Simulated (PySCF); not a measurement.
# C₄H₅ClGe: core binding energies at several levels of theory, part 4 of 4

PySCF 2.14.0. Atoms count from 0. The steps go on from the part before.

## Step 9: X-ray photoelectron lines: SCAN, X2C

The job: settings as JSON, then the geometry in Å.

```
{"job": {"kind": "xps", "basis": "def2-TZVP"}, "charge": 0, "multiplicity": 1}
Cl    -5.073064    -3.768312    -2.083103
C     -3.565781    -3.079061    -1.632218
C     -2.455794    -3.792378    -1.357161
C     -1.254805    -3.019147    -0.988663
C     -1.330151    -1.672430    -0.948907
Ge    -3.143297    -1.176899    -1.429375
H     -2.425960    -4.885266    -1.399085
H     -0.333118    -3.564650    -0.756458
H     -0.481405    -1.039961    -0.683778
H     -3.957259    -0.501337    -0.315552
H     -3.288795    -0.392236    -2.741849
```

With the program's defaults for keys left out, this is: delta-SCF UKS SCAN, def2-TZVP on the ionised atom, pcseg-1 elsewhere, spin-free X2C.

Standard output:

```text
ground state, core basis on atom 0 (Cl), 145 functions
  cycle   1  E = -2710.75315834  |g| = 4.17e-01
  cycle   2  E = -2710.67889652  |g| = 6.23e-01
  cycle   3  E = -2710.79090951  |g| = 1.81e-01
  cycle   4  E = -2710.80101290  |g| = 5.11e-02
  cycle   5  E = -2710.80162233  |g| = 2.59e-02
  cycle   6  E = -2710.80178618  |g| = 4.57e-03
  cycle   7  E = -2710.80179053  |g| = 3.40e-03
  cycle   8  E = -2710.80179398  |g| = 1.36e-03
  cycle   9  E = -2710.80179767  |g| = 4.83e-04
  E(ground) = -2710.92925110 Eh
hole in Cl 1s of atom 0
  cycle   1  E = -2605.57908816  |g| = 3.72e+00
  cycle   2  E = -2604.16889762  |g| = 2.26e+00
  cycle   3  E = -2594.81059773  |g| = 3.37e+00
  cycle   4  E = -2606.52470851  |g| = 5.03e-01
  cycle   5  E = -2606.55749287  |g| = 5.00e-01
  cycle   6  E = -2606.67980023  |g| = 7.07e-02
  cycle   7  E = -2606.68146629  |g| = 5.50e-02
  cycle   8  E = -2606.68277728  |g| = 3.01e-02
  cycle   9  E = -2606.68328598  |g| = 5.83e-03
  cycle  10  E = -2606.68330499  |g| = 1.78e-03
  cycle  11  E = -2606.68330503  |g| = 9.70e-04
  cycle  12  E = -2606.68330913  |g| = 7.16e-04
  cycle  13  E = -2606.68330824  |g| = 7.29e-04
  cycle  14  E = -2606.68330532  |g| = 6.25e-04
  cycle  15  E = -2606.68330281  |g| = 4.05e-04
  E(ion) = -2606.82235270 Eh   <S^2> = 0.7524   hole on atom = 1.000   binding energy = 2832.893 eV
hole in Cl 2p of atom 0
  cycle   1  E = -2702.71412372  |g| = 1.62e+00
  cycle   2  E = -2700.91192388  |g| = 1.85e+00
  cycle   3  E = -2701.84811381  |g| = 1.38e+00
  cycle   4  E = -2703.12103648  |g| = 2.91e-01
  cycle   5  E = -2703.11960481  |g| = 3.11e-01
  cycle   6  E = -2703.16945640  |g| = 1.05e-01
  cycle   7  E = -2703.17543708  |g| = 3.26e-02
  cycle   8  E = -2703.17595598  |g| = 9.58e-03
  cycle   9  E = -2703.17601050  |g| = 2.67e-03
  cycle  10  E = -2703.17601519  |g| = 1.53e-03
  cycle  11  E = -2703.17601734  |g| = 6.58e-04
  cycle  12  E = -2703.17601699  |g| = 3.69e-04
  E(ion) = -2703.31254817 Eh   <S^2> = 0.7513   hole on atom = 1.001   binding energy = 207.261 eV
  2p3/2 = 206.661 eV   2p1/2 = 208.284 eV
ground state, core basis on atom 1 (C), 143 functions
  cycle   1  E = -2710.79560806  |g| = 2.48e-02
  cycle   2  E = -2710.79537927  |g| = 3.64e-02
  cycle   3  E = -2710.79576092  |g| = 9.29e-03
  cycle   4  E = -2710.79578549  |g| = 3.85e-03
  cycle   5  E = -2710.79578603  |g| = 1.44e-03
  cycle   6  E = -2710.79578903  |g| = 5.12e-04
  cycle   7  E = -2710.79578730  |g| = 1.78e-04
  E(ground) = -2710.93813838 Eh
hole in C 1s of atom 1
  cycle   1  E = -2699.49041971  |g| = 1.49e+00
  cycle   2  E = -2697.59814097  |g| = 2.29e+00
  cycle   3  E = -2699.82266882  |g| = 6.78e-01
  cycle   4  E = -2699.94112838  |g| = 4.59e-01
  cycle   5  E = -2700.05721767  |g| = 2.13e-01
  cycle   6  E = -2700.08240592  |g| = 4.36e-02
  cycle   7  E = -2700.08350239  |g| = 1.95e-02
  cycle   8  E = -2700.08388592  |g| = 1.11e-02
  cycle   9  E = -2700.08409202  |g| = 8.35e-03
  cycle  10  E = -2700.08433203  |g| = 9.11e-03
  cycle  11  E = -2700.08454333  |g| = 6.34e-03
  cycle  12  E = -2700.08475003  |g| = 3.52e-03
  cycle  13  E = -2700.08475862  |g| = 1.73e-03
  cycle  14  E = -2700.08477403  |g| = 8.95e-04
  cycle  15  E = -2700.08477426  |g| = 3.97e-04
  E(ion) = -2700.22280368 Eh   <S^2> = 0.9012   hole on atom = 1.000   binding energy = 291.579 eV
ground state, core basis on atom 2 (C), 143 functions
  cycle   1  E = -2710.79323735  |g| = 2.35e-02
  cycle   2  E = -2710.79266708  |g| = 5.08e-02
  cycle   3  E = -2710.79336520  |g| = 8.14e-03
  cycle   4  E = -2710.79338356  |g| = 3.30e-03
  cycle   5  E = -2710.79338718  |g| = 1.30e-03
  cycle   6  E = -2710.79338613  |g| = 5.13e-04
  cycle   7  E = -2710.79338572  |g| = 9.61e-05
  E(ground) = -2710.93588010 Eh
hole in C 1s of atom 2
  cycle   1  E = -2699.52807769  |g| = 1.48e+00
  cycle   2  E = -2698.12052267  |g| = 2.06e+00
  cycle   3  E = -2699.85877947  |g| = 6.33e-01
  cycle   4  E = -2699.98497238  |g| = 4.50e-01
  cycle   5  E = -2700.08478512  |g| = 1.71e-01
  cycle   6  E = -2700.10036251  |g| = 5.43e-02
  cycle   7  E = -2700.10251280  |g| = 1.32e-02
  cycle   8  E = -2700.10275361  |g| = 9.24e-03
  cycle   9  E = -2700.10292187  |g| = 7.72e-03
  cycle  10  E = -2700.10307114  |g| = 7.06e-03
  cycle  11  E = -2700.10324078  |g| = 4.87e-03
  cycle  12  E = -2700.10338466  |g| = 3.16e-03
  cycle  13  E = -2700.10342658  |g| = 1.98e-03
  cycle  14  E = -2700.10344803  |g| = 1.09e-03
  cycle  15  E = -2700.10345396  |g| = 9.37e-04
  cycle  16  E = -2700.10345377  |g| = 6.10e-04
  cycle  17  E = -2700.10345439  |g| = 2.11e-04
  E(ion) = -2700.24411121 Eh   <S^2> = 0.8680   hole on atom = 1.000   binding energy = 290.938 eV
ground state, core basis on atom 3 (C), 143 functions
  cycle   1  E = -2710.79276313  |g| = 2.56e-02
  cycle   2  E = -2710.79217781  |g| = 5.18e-02
  cycle   3  E = -2710.79290951  |g| = 1.01e-02
  cycle   4  E = -2710.79293787  |g| = 3.86e-03
  cycle   5  E = -2710.79294070  |g| = 9.00e-04
  cycle   6  E = -2710.79293918  |g| = 4.02e-04
  E(ground) = -2710.93549863 Eh
hole in C 1s of atom 3
  cycle   1  E = -2699.52263223  |g| = 1.48e+00
  cycle   2  E = -2696.77652851  |g| = 2.28e+00
  cycle   3  E = -2699.40024367  |g| = 9.67e-01
  cycle   4  E = -2699.95041447  |g| = 5.13e-01
  cycle   5  E = -2700.04298039  |g| = 2.96e-01
  cycle   6  E = -2700.08802221  |g| = 1.01e-01
  cycle   7  E = -2700.09367531  |g| = 2.13e-02
  cycle   8  E = -2700.09418765  |g| = 1.40e-02
  cycle   9  E = -2700.09447967  |g| = 1.01e-02
  cycle  10  E = -2700.09477201  |g| = 9.34e-03
  cycle  11  E = -2700.09515958  |g| = 6.92e-03
  cycle  12  E = -2700.09529211  |g| = 3.46e-03
  cycle  13  E = -2700.09535051  |g| = 2.33e-03
  cycle  14  E = -2700.09537440  |g| = 1.67e-03
  cycle  15  E = -2700.09537976  |g| = 1.26e-03
  cycle  16  E = -2700.09538121  |g| = 7.47e-04
  cycle  17  E = -2700.09538247  |g| = 1.88e-04
  E(ion) = -2700.23596404 Eh   <S^2> = 0.9214   hole on atom = 1.000   binding energy = 291.149 eV
ground state, core basis on atom 4 (C), 143 functions
  cycle   1  E = -2710.79333777  |g| = 2.99e-02
  cycle   2  E = -2710.79228586  |g| = 6.82e-02
  cycle   3  E = -2710.79356872  |g| = 8.09e-03
  cycle   4  E = -2710.79358491  |g| = 4.00e-03
  cycle   5  E = -2710.79358866  |g| = 1.99e-03
  cycle   6  E = -2710.79358492  |g| = 4.71e-04
  E(ground) = -2710.93618331 Eh
hole in C 1s of atom 4
  cycle   1  E = -2699.53996772  |g| = 1.48e+00
  cycle   2  E = -2697.89263627  |g| = 2.06e+00
  cycle   3  E = -2699.83984149  |g| = 6.50e-01
  cycle   4  E = -2699.99001040  |g| = 4.49e-01
  cycle   5  E = -2700.10996034  |g| = 1.89e-01
  cycle   6  E = -2700.12790782  |g| = 5.00e-02
  cycle   7  E = -2700.12914589  |g| = 2.10e-02
  cycle   8  E = -2700.12938505  |g| = 9.49e-03
  cycle   9  E = -2700.12946531  |g| = 4.15e-03
  cycle  10  E = -2700.12950866  |g| = 3.35e-03
  cycle  11  E = -2700.12953171  |g| = 2.17e-03
  cycle  12  E = -2700.12955403  |g| = 1.32e-03
  cycle  13  E = -2700.12956308  |g| = 6.69e-04
  cycle  14  E = -2700.12956621  |g| = 2.68e-04
  E(ion) = -2700.27052323 Eh   <S^2> = 0.8079   hole on atom = 1.000   binding energy = 290.227 eV
```

Run time: 45 s. Hardware: 1 thread of Arm Neoverse V2, shared host; peak memory 0.47 GiB.

Binding energies by hole, beside the orbital energy of the ground state; the difference holds orbital relaxation and, for a density functional, its self-interaction error:

```csv
hole,stands for,environment,ΔSCF (eV; 2p as the shell's mean),−ε (eV),⟨S²⟩
Cl1s on Cl0,Cl0,chlorine bonded to C,2832.89,2764.7,0.752
Cl2p on Cl0,Cl0,chlorine bonded to C,207.20,194.0,0.751
C1s on C1,C1,fully substituted alkene carbon bonded to Cl,291.58 (doubtful),275.2,0.901
C1s on C2,C2,alkene CH,290.94 (doubtful),274.2,0.868
C1s on C3,C3,alkene CH,291.15 (doubtful),274.3,0.921
C1s on C4,C4,alkene CH,290.23,273.8,0.808
```

Doubtful: the ion did not converge, its hole moved, or its ⟨S²⟩ is well above 0.75.

With the spin-orbit splitting: Cl0 2p3/2 206.66, 2p1/2 208.28 eV. The table gives each 2p level as the mean over the whole 2p shell (two parts 2p3/2, one part 2p1/2), which differs a little from the single hole in the log.

## Step 10: X-ray photoelectron lines: SCAN, non-relativistic

The job, as its differences from that of step 9:

```diff
@@ -1,2 +1,2 @@
-{"job": {"kind": "xps", "basis": "def2-TZVP"}, "charge": 0, "multiplicity": 1}
+{"job": {"kind": "xps", "x2c": false}, "charge": 0, "multiplicity": 1}
 Cl    -5.073064    -3.768312    -2.083103
```

Method: delta-SCF UKS SCAN, pcX-2 on the ionised atom, pcseg-1 elsewhere, non-relativistic.

Standard output:

```text
ground state, core basis on atom 0 (Cl), 168 functions
  cycle   1  E = -2692.21956082  |g| = 6.39e-01
  cycle   2  E = -2692.13776930  |g| = 6.55e-01
  cycle   3  E = -2692.23346694  |g| = 3.46e-01
  cycle   4  E = -2692.26372577  |g| = 1.78e-01
  cycle   5  E = -2692.27267613  |g| = 3.89e-02
  cycle   6  E = -2692.27306290  |g| = 1.19e-02
  cycle   7  E = -2692.27308739  |g| = 5.33e-03
  cycle   8  E = -2692.27309612  |g| = 3.15e-03
  cycle   9  E = -2692.27309873  |g| = 9.99e-04
  cycle  10  E = -2692.27309789  |g| = 2.99e-04
  E(ground) = -2692.39787027 Eh
hole in Cl 1s of atom 0
  cycle   1  E = -2587.44189279  |g| = 5.42e+00
  cycle   2  E = -2586.16997780  |g| = 2.61e+00
  cycle   3  E = -2574.62189598  |g| = 3.88e+00
  cycle   4  E = -2588.53134928  |g| = 5.09e-01
  cycle   5  E = -2588.54046787  |g| = 5.30e-01
  cycle   6  E = -2588.67569914  |g| = 6.64e-02
  cycle   7  E = -2588.67741512  |g| = 3.79e-02
  cycle   8  E = -2588.67789436  |g| = 2.72e-02
  cycle   9  E = -2588.67829534  |g| = 7.40e-03
  cycle  10  E = -2588.67832539  |g| = 1.96e-03
  cycle  11  E = -2588.67832909  |g| = 8.49e-04
  cycle  12  E = -2588.67833056  |g| = 7.60e-04
  cycle  13  E = -2588.67833294  |g| = 7.67e-04
  cycle  14  E = -2588.67832910  |g| = 7.09e-04
  cycle  15  E = -2588.67832572  |g| = 5.49e-04
  cycle  16  E = -2588.67832315  |g| = 3.18e-04
  E(ion) = -2588.81309684 Eh   <S^2> = 0.7529   hole on atom = 1.000   binding energy = 2818.685 eV
hole in Cl 2p of atom 0
  cycle   1  E = -2684.19820133  |g| = 1.70e+00
  cycle   2  E = -2682.46128723  |g| = 1.90e+00
  cycle   3  E = -2683.30843144  |g| = 1.40e+00
  cycle   4  E = -2684.61562009  |g| = 2.88e-01
  cycle   5  E = -2684.61158398  |g| = 3.11e-01
  cycle   6  E = -2684.66083846  |g| = 1.07e-01
  cycle   7  E = -2684.66694110  |g| = 3.23e-02
  cycle   8  E = -2684.66743566  |g| = 1.01e-02
  cycle   9  E = -2684.66749602  |g| = 2.14e-03
  cycle  10  E = -2684.66749714  |g| = 1.38e-03
  cycle  11  E = -2684.66750095  |g| = 6.33e-04
  cycle  12  E = -2684.66749925  |g| = 3.96e-04
  E(ion) = -2684.80185143 Eh   <S^2> = 0.7515   hole on atom = 1.001   binding energy = 206.698 eV
  2p3/2 = 206.092 eV   2p1/2 = 207.719 eV
ground state, core basis on atom 1 (C), 157 functions
  cycle   1  E = -2692.25314219  |g| = 4.38e-02
  cycle   2  E = -2692.25290364  |g| = 3.61e-02
  cycle   3  E = -2692.25313081  |g| = 2.35e-02
  cycle   4  E = -2692.25327747  |g| = 9.95e-03
  cycle   5  E = -2692.25330557  |g| = 1.97e-03
  cycle   6  E = -2692.25330986  |g| = 5.00e-04
  E(ground) = -2692.39359411 Eh
hole in C 1s of atom 1
  cycle   1  E = -2680.95134684  |g| = 1.52e+00
  cycle   2  E = -2679.02185865  |g| = 2.45e+00
  cycle   3  E = -2681.37066098  |g| = 5.82e-01
  cycle   4  E = -2681.38250686  |g| = 5.18e-01
  cycle   5  E = -2681.54457111  |g| = 1.72e-01
  cycle   6  E = -2681.56052304  |g| = 4.28e-02
  cycle   7  E = -2681.56152635  |g| = 2.16e-02
  cycle   8  E = -2681.56191468  |g| = 9.65e-03
  cycle   9  E = -2681.56211498  |g| = 7.84e-03
  cycle  10  E = -2681.56234173  |g| = 8.30e-03
  cycle  11  E = -2681.56252027  |g| = 5.78e-03
  cycle  12  E = -2681.56269992  |g| = 3.65e-03
  cycle  13  E = -2681.56270739  |g| = 1.66e-03
  cycle  14  E = -2681.56271733  |g| = 8.46e-04
  cycle  15  E = -2681.56271760  |g| = 4.53e-04
  E(ion) = -2681.69909327 Eh   <S^2> = 0.8987   hole on atom = 1.000   binding energy = 291.012 eV
ground state, core basis on atom 2 (C), 157 functions
  cycle   1  E = -2692.25106818  |g| = 4.20e-02
  cycle   2  E = -2692.25077678  |g| = 3.85e-02
  cycle   3  E = -2692.25086903  |g| = 3.26e-02
  cycle   4  E = -2692.25115470  |g| = 8.37e-03
  cycle   5  E = -2692.25117375  |g| = 1.43e-03
  cycle   6  E = -2692.25117436  |g| = 6.12e-04
  cycle   7  E = -2692.25117640  |g| = 1.23e-04
  E(ground) = -2692.39162071 Eh
hole in C 1s of atom 2
  cycle   1  E = -2680.98745029  |g| = 1.52e+00
  cycle   2  E = -2679.53013510  |g| = 2.21e+00
  cycle   3  E = -2681.38019045  |g| = 5.76e-01
  cycle   4  E = -2681.44115643  |g| = 4.86e-01
  cycle   5  E = -2681.56454984  |g| = 1.56e-01
  cycle   6  E = -2681.57662997  |g| = 5.35e-02
  cycle   7  E = -2681.57871458  |g| = 1.42e-02
  cycle   8  E = -2681.57896939  |g| = 9.42e-03
  cycle   9  E = -2681.57911912  |g| = 7.76e-03
  cycle  10  E = -2681.57927062  |g| = 6.86e-03
  cycle  11  E = -2681.57943480  |g| = 4.68e-03
  cycle  12  E = -2681.57956190  |g| = 2.93e-03
  cycle  13  E = -2681.57959473  |g| = 1.87e-03
  cycle  14  E = -2681.57961742  |g| = 9.53e-04
  cycle  15  E = -2681.57961888  |g| = 5.96e-04
  cycle  16  E = -2681.57961899  |g| = 6.57e-04
  cycle  17  E = -2681.57961809  |g| = 1.64e-04
  E(ion) = -2681.71858320 Eh   <S^2> = 0.8707   hole on atom = 1.000   binding energy = 290.428 eV
ground state, core basis on atom 3 (C), 157 functions
  cycle   1  E = -2692.25060777  |g| = 4.35e-02
  cycle   2  E = -2692.25011318  |g| = 4.82e-02
  cycle   3  E = -2692.25047526  |g| = 3.03e-02
  cycle   4  E = -2692.25071934  |g| = 1.09e-02
  cycle   5  E = -2692.25075528  |g| = 9.66e-04
  cycle   6  E = -2692.25075734  |g| = 4.03e-04
  E(ground) = -2692.39129330 Eh
hole in C 1s of atom 3
  cycle   1  E = -2680.98188692  |g| = 1.51e+00
  cycle   2  E = -2678.19774892  |g| = 2.43e+00
  cycle   3  E = -2680.94578614  |g| = 9.17e-01
  cycle   4  E = -2681.40174825  |g| = 5.42e-01
  cycle   5  E = -2681.52180552  |g| = 2.88e-01
  cycle   6  E = -2681.56404333  |g| = 1.01e-01
  cycle   7  E = -2681.56978298  |g| = 2.50e-02
  cycle   8  E = -2681.57037745  |g| = 1.59e-02
  cycle   9  E = -2681.57069325  |g| = 1.07e-02
  cycle  10  E = -2681.57100367  |g| = 9.36e-03
  cycle  11  E = -2681.57141589  |g| = 7.16e-03
  cycle  12  E = -2681.57156022  |g| = 3.44e-03
  cycle  13  E = -2681.57160544  |g| = 2.34e-03
  cycle  14  E = -2681.57163401  |g| = 1.32e-03
  cycle  15  E = -2681.57163896  |g| = 7.91e-04
  cycle  16  E = -2681.57163876  |g| = 5.98e-04
  cycle  17  E = -2681.57164154  |g| = 2.32e-04
  E(ion) = -2681.71043809 Eh   <S^2> = 0.9327   hole on atom = 1.000   binding energy = 290.641 eV
ground state, core basis on atom 4 (C), 157 functions
  cycle   1  E = -2692.25114370  |g| = 4.57e-02
  cycle   2  E = -2692.25032437  |g| = 6.07e-02
  cycle   3  E = -2692.25111428  |g| = 2.73e-02
  cycle   4  E = -2692.25131456  |g| = 9.22e-03
  cycle   5  E = -2692.25133544  |g| = 2.41e-03
  cycle   6  E = -2692.25133295  |g| = 5.88e-04
  cycle   7  E = -2692.25133653  |g| = 1.48e-04
  E(ground) = -2692.39180749 Eh
hole in C 1s of atom 4
  cycle   1  E = -2681.00095818  |g| = 1.52e+00
  cycle   2  E = -2679.31837990  |g| = 2.22e+00
  cycle   3  E = -2681.38104092  |g| = 5.75e-01
  cycle   4  E = -2681.41233923  |g| = 5.27e-01
  cycle   5  E = -2681.59868970  |g| = 1.33e-01
  cycle   6  E = -2681.60640953  |g| = 5.62e-02
  cycle   7  E = -2681.60806757  |g| = 1.90e-02
  cycle   8  E = -2681.60825527  |g| = 9.16e-03
  cycle   9  E = -2681.60832443  |g| = 4.43e-03
  cycle  10  E = -2681.60836794  |g| = 3.23e-03
  cycle  11  E = -2681.60839119  |g| = 2.10e-03
  cycle  12  E = -2681.60841024  |g| = 1.27e-03
  cycle  13  E = -2681.60841667  |g| = 6.39e-04
  cycle  14  E = -2681.60841775  |g| = 2.31e-04
  E(ion) = -2681.74746985 Eh   <S^2> = 0.8103   hole on atom = 1.000   binding energy = 289.647 eV
```

It took 47 s on 1 thread of Arm Neoverse V2, shared host; peak memory 0.54 GiB.

The holes in one table. −ε is the ground-state orbital energy:

```csv
hole,stands for,environment,ΔSCF (eV; 2p as the shell's mean),−ε (eV),⟨S²⟩
Cl1s on Cl0,Cl0,chlorine bonded to C,2818.69,2754.0,0.753
Cl2p on Cl0,Cl0,chlorine bonded to C,206.63,193.7,0.752
C1s on C1,C1,fully substituted alkene carbon bonded to Cl,291.01 (doubtful),275.2,0.899
C1s on C2,C2,alkene CH,290.43 (doubtful),274.2,0.871
C1s on C3,C3,alkene CH,290.64 (doubtful),274.3,0.933
C1s on C4,C4,alkene CH,289.65,273.8,0.810
```

Doubtful: the ion did not converge, its hole moved, or its ⟨S²⟩ is well above 0.75.

With the spin-orbit splitting: Cl0 2p3/2 206.09, 2p1/2 207.72 eV. The table gives each 2p level as the mean over the whole 2p shell (two parts 2p3/2, one part 2p1/2), which differs a little from the single hole in the log.

## Step 11: Results

What follows sums up all 4 parts.

```
                                                                      quantity                                          value
                                                                   point group                                             Cs
                                          rotational constants (main isotopes)                           3.27, 1.50, 1.04 GHz
                                             Cl1s binding energies, SCAN/pcX-2                                 Cl0 2828.73 eV
                                             Cl2p binding energies, SCAN/pcX-2                                  Cl0 206.65 eV
                  C1s binding energies, SCAN/pcX-2 (standing for 1 of 4 atoms)                                   C4 289.76 eV
                                             C1s binding energies, B3LYP/pcX-2  C1 291.11, C3 290.86, C2 290.64, C4 289.84 eV
                                            Cl1s binding energies, B3LYP/pcX-2                                 Cl0 2826.36 eV
                                            Cl2p binding energies, B3LYP/pcX-2                                  Cl0 206.26 eV
                                              C1s binding energies, PBE0/pcX-2  C1 290.70, C3 290.37, C2 290.15, C4 289.38 eV
                                             Cl1s binding energies, PBE0/pcX-2                                 Cl0 2825.76 eV
                                             Cl2p binding energies, PBE0/pcX-2                                  Cl0 206.09 eV
                                               C1s binding energies, PBE/pcX-2  C1 290.27, C3 289.90, C2 289.69, C4 288.96 eV
                                              Cl1s binding energies, PBE/pcX-2                                 Cl0 2824.29 eV
                                              Cl2p binding energies, PBE/pcX-2                                  Cl0 205.65 eV
                                               Cl1s binding energies, HF/pcX-2                                 Cl0 2829.71 eV
                                               Cl2p binding energies, HF/pcX-2                                  Cl0 206.08 eV
                                             Cl1s binding energies, SCAN/pcX-1                                 Cl0 2828.76 eV
                                             Cl2p binding energies, SCAN/pcX-1                                  Cl0 206.77 eV
                  C1s binding energies, SCAN/pcX-1 (standing for 1 of 4 atoms)                                   C4 289.79 eV
                                         Cl1s binding energies, SCAN/def2-TZVP                                 Cl0 2832.89 eV
                                         Cl2p binding energies, SCAN/def2-TZVP                                  Cl0 207.20 eV
              C1s binding energies, SCAN/def2-TZVP (standing for 1 of 4 atoms)                                   C4 290.23 eV
                           Cl1s binding energies, SCAN/pcX-2, non-relativistic                                 Cl0 2818.69 eV
                           Cl2p binding energies, SCAN/pcX-2, non-relativistic                                  Cl0 206.63 eV
C1s binding energies, SCAN/pcX-2, non-relativistic (standing for 1 of 4 atoms)                                   C4 289.65 eV
```

**Reading.** Single values in the summary come from the first sound run of each kind (SCAN/pcX-2), which need not be the best level. The start of the PBE0/def2-SVP relaxation was shaken at random by about 0.01 Å, so part of the energy gained, and of the first lengths quoted, undoes that. Over 6 steps the energy fell by 0.148 eV; of the close pairs, Ge5–H10 changed most, 1.485 to 1.536 Å. No frequency check was run at this level, so the end point may be a saddle. At B3LYP/pcX-2: The C1s levels kept as sound span 1.27 eV, from C4 (alkene CH) up to C1 (fully substituted alkene carbon bonded to Cl). At PBE0/pcX-2: C1 (fully substituted alkene carbon bonded to Cl) binds its C1s electron 1.32 eV more tightly than C4 (alkene CH). At PBE/pcX-2: C1 (fully substituted alkene carbon bonded to Cl) binds its C1s electron 1.31 eV more tightly than C4 (alkene CH).
